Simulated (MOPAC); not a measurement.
# GeN2H4F2 (SMILES [NH2][Ge]([NH2])([F])[F]): PM6-D3H4

Aim: the vertical ionisation energy of GeN2H4F2 at PM6-D3H4, from 2 runs. 

The results are computed with MOPAC 23.2.5.

6 further runs of the same task are left out: 1 that didn't finish, 5 set aside as unsound or not needed.

### 1 The system as given

GeN2H4F2: 9 atoms, total charge 0, spin state singlet. As SMILES, `[NH2][Ge]([NH2])([F])[F]`. The shape was relaxed beforehand at PM6-D3H4. This is one conformer, not always the lowest.

Bond lengths: N1–Ge2 1.746 Å, Ge2–N3 1.746 Å, Ge2–F4 1.730 Å, Ge2–F5 1.730 Å, N1–H6 1.028 Å, N1–H7 1.029 Å, N3–H8 1.029 Å, N3–H9 1.028 Å. Some angles: N1–Ge2–N3 118.2°, N1–Ge2–F4 109.9°, N1–Ge2–F5 106.2°, N3–Ge2–F4 106.2°, N3–Ge2–F5 109.9°, F4–Ge2–F5 105.9°, Ge2–N1–H6 119.4°, Ge2–N1–H7 119.5°, Ge2–N3–H8 119.5°, Ge2–N3–H9 119.4°.

### 2 The harmonic vibrations at PM6-D3H4

Input file input.mop:

```
FORCE THERMO(200,600,200) PM6-D3H4 AUX(PRECISION=6) T=10M THREADS=1
F2GeH4N2
[NH2][Ge]([NH2])([F])[F]
N     -0.426822 1     1.411122 1    -0.521442 1
Ge     0.128245 1    -0.234985 1    -0.349747 1
N      0.201976 1    -0.917933 1     1.255015 1
F     -0.875423 1    -1.295162 1    -1.278629 1
F      1.691979 1    -0.295383 1    -1.088168 1
H     -1.418158 1     1.628959 1    -0.356450 1
H     -0.030639 1     2.005353 1    -1.262470 1
H      0.010939 1    -1.920290 1     1.389035 1
H      0.915520 1    -0.581027 1     1.914386 1
```

Command:

```sh
$ mopac input.mop
```

input.out, cut to the lines that bear on the results:

```text
MOPAC v23.2.5
PM6-D3H4 CALCULATION RESULTS
[...]
           Empirical Formula: H4 N2 Ge F2  =     9 atoms
      MOLECULAR POINT GROUP   :   C2
[...]
 DIPOLE           X         Y         Z       TOTAL
 POINT-CHG.    -1.749     2.923    -0.000     3.406
 HYBRID         0.348    -0.583    -0.001     0.679
 SUM           -1.401     2.340    -0.001     2.727
          GRADIENT NORM =   0.01940
[...]
          ZERO POINT ENERGY      30.772 KCAL/MOL
[...]
 FREQUENCY            82.91         N 3 -- H 8         +24.6% (312.0%)      3.2%
[...]
 FREQUENCY            83.88         N 1 -- H 6         +26.1% (377.7%)      0.0%
[...]
 FREQUENCY          2747.04         N 3 -- H 8         +25.5% ( 52.3%)     98.0%
[...]
 FREQUENCY          2747.73         N 1 -- H 7         +25.6% ( 52.4%)     97.9%
[...]
 FREQUENCY          2862.74         N 3 -- H 9         +25.8% ( 49.2%)     98.9%
[...]
 FREQUENCY          2867.50         N 1 -- H 6         +25.7% ( 49.0%)     98.8%
[...]
   TEMP. (K)   PARTITION FUNCTION   H.O.F.    ENTHALPY  HEAT CAPACITY ENTROPY
                                   KCAL/MOL   CAL/MOLE    CAL/K/MOL  CAL/K/MOL
 298.00  VIB.     0.1296D+03                  3284.0233    19.6607    20.6875
         ROT.     0.6865D+05                   888.2803     2.9808    25.1119
         INT.     0.8900D+07                  4172.3036    22.6415    45.7993
         TRA.     0.1647D+28                  1480.4672     4.9680    40.7742
         TOT.                     -151.775    5652.7707    27.6096    86.5736
 200.00  VIB.     0.1967D+02                  1575.2422    14.9858    13.7962
         ROT.     0.3775D+05                   596.1613     2.9808    23.9232
[...]
           FORCE CONSTANT IN CARTESIAN COORDINATES (Millidynes/A)
    ATOM   CHEMICAL       X               Y               Z
   NUMBER   SYMBOL  FORCE CONSTANT  FORCE CONSTANT  FORCE CONSTANT
      1       N        6.257884        3.180831        4.394776
      2      Ge        5.919499        5.263504        5.212871
      3       N        4.844527        4.598264        4.390700
      4       F        0.625241        1.110242        2.342515
      5       F        0.513659        1.219105        2.345235
      6       H        1.739640        0.767895        2.996166
      7       H        1.765299        2.260482        1.499171
      8       H        3.280475        0.746943        1.497535
      9       H        0.675050        1.835448        2.993203
[...]
 * JOB ENDED NORMALLY *
[...]
```

Run time: 0.14 s. Hardware: 1 thread of Intel Xeon Platinum 8488C (Sapphire Rapids), shared host.

### 3 The doublet cation: a single-point energy at PM6-D3H4

Input file run.mop:

```
PM6-D3H4 1SCF DOUBLET CHARGE=1 DISP AUX(PRECISION=6) T=10M THREADS=1
PM6-D3H4 energy

N -0.426822 1 1.411122 1 -0.521442 1
Ge 0.128245 1 -0.234985 1 -0.349747 1
N 0.201976 1 -0.917933 1 1.255015 1
F -0.875423 1 -1.295162 1 -1.278629 1
F 1.691979 1 -0.295383 1 -1.088168 1
H -1.418158 1 1.628959 1 -0.356450 1
H -0.030639 1 2.005353 1 -1.262470 1
H 0.010939 1 -1.920290 1 1.389035 1
H 0.915520 1 -0.581027 1 1.914386 1
```

Command:

```sh
$ mopac run.mop
```

run.out, cut to the lines that bear on the results:

```text
MOPAC v23.2.5
PM6-D3H4 CALCULATION RESULTS
[...]
           Empirical Formula: H4 N2 Ge F2  =     9 atoms
      MOLECULAR POINT GROUP   :   C2
[...]
     SCF FIELD WAS ACHIEVED
[...]
                              SUM =         71.08993 KCAL/MOL = FINAL HEAT OF FORMATION
          TOTAL ENERGY            =      -1429.33926 EV
          ELECTRONIC ENERGY       =      -3691.44819 EV
          CORE-CORE REPULSION     =       2262.10893 EV
          COSMO AREA              =        114.60 SQUARE ANGSTROMS
          COSMO VOLUME            =        100.91 CUBIC ANGSTROMS
          IONIZATION POTENTIAL    =         15.083880 EV
          ALPHA SOMO LUMO (EV)    =        -15.183 -6.360
          BETA  SOMO LUMO (EV)    =        -15.084 -9.142
          NO. OF ALPHA ELECTRONS  =         16
          NO. OF BETA  ELECTRONS  =         15
          MOLECULAR WEIGHT        =        142.6318         POINT GROUP:  C2
[...]
              NET ATOMIC CHARGES AND DIPOLE CONTRIBUTIONS
  ATOM NO.   TYPE          CHARGE      No. of ELECS.   s-Pop       p-Pop
    1          N          -0.763132        5.7631     1.54639     4.21674
    2         Ge           1.562712        2.4373     0.98280     1.45449
    3          N          -0.153807        5.1538     1.53764     3.61616
    4          F          -0.449356        7.4494     1.96590     5.48345
    5          F          -0.384372        7.3844     1.96654     5.41784
    6          H           0.290076        0.7099     0.70992
    7          H           0.309131        0.6909     0.69087
    8          H           0.296339        0.7037     0.70366
    9          H           0.292409        0.7076     0.70759
 DIPOLE           X         Y         Z       TOTAL
 POINT-CHG.    -0.289     0.101     7.388     7.395
 HYBRID        -0.152    -0.411     0.158     0.465
 SUM           -0.440    -0.309     7.546     7.565
[...]
                    (S**2)  =    0.761678
[...]
 * JOB ENDED NORMALLY *
[...]
```

Run time: 0.06 s. Hardware: 1 thread of Intel Xeon Platinum 8488C (Sapphire Rapids), shared host.

### 4 Results

Level: PM6-D3H4.

| quantity | value |
| --- | --- |
| run 2, PM6-D3H4: heat of formation | -151.8 kcal/mol |
| run 2, PM6-D3H4: lowest harmonic wavenumber | 83 cm⁻¹ |
| run 2, PM6-D3H4: highest harmonic wavenumber | 2868 cm⁻¹ |
| run 2, PM6-D3H4: zero-point energy | 128.7 kJ/mol |
| doublet cation: total energy | -52.52725 Eh |
| doublet cation: HOMO energy (over α and β) | -15.08 eV |
| doublet cation: LUMO energy (over α and β) | -9.14 eV |
| doublet cation: dispersion energy | -3.13 kJ/mol |
| doublet cation: heat of formation | 71.1 kcal/mol |
| doublet cation: ⟨S²⟩ | 0.762 |
| vertical ionisation energy (to the doublet cation) | 9.664 eV |

Removing an electron at fixed nuclei costs 9.66 eV (932 kJ/mol). All 21 modes (run 2, PM6-D3H4) are real, so the shape is a minimum at this level.
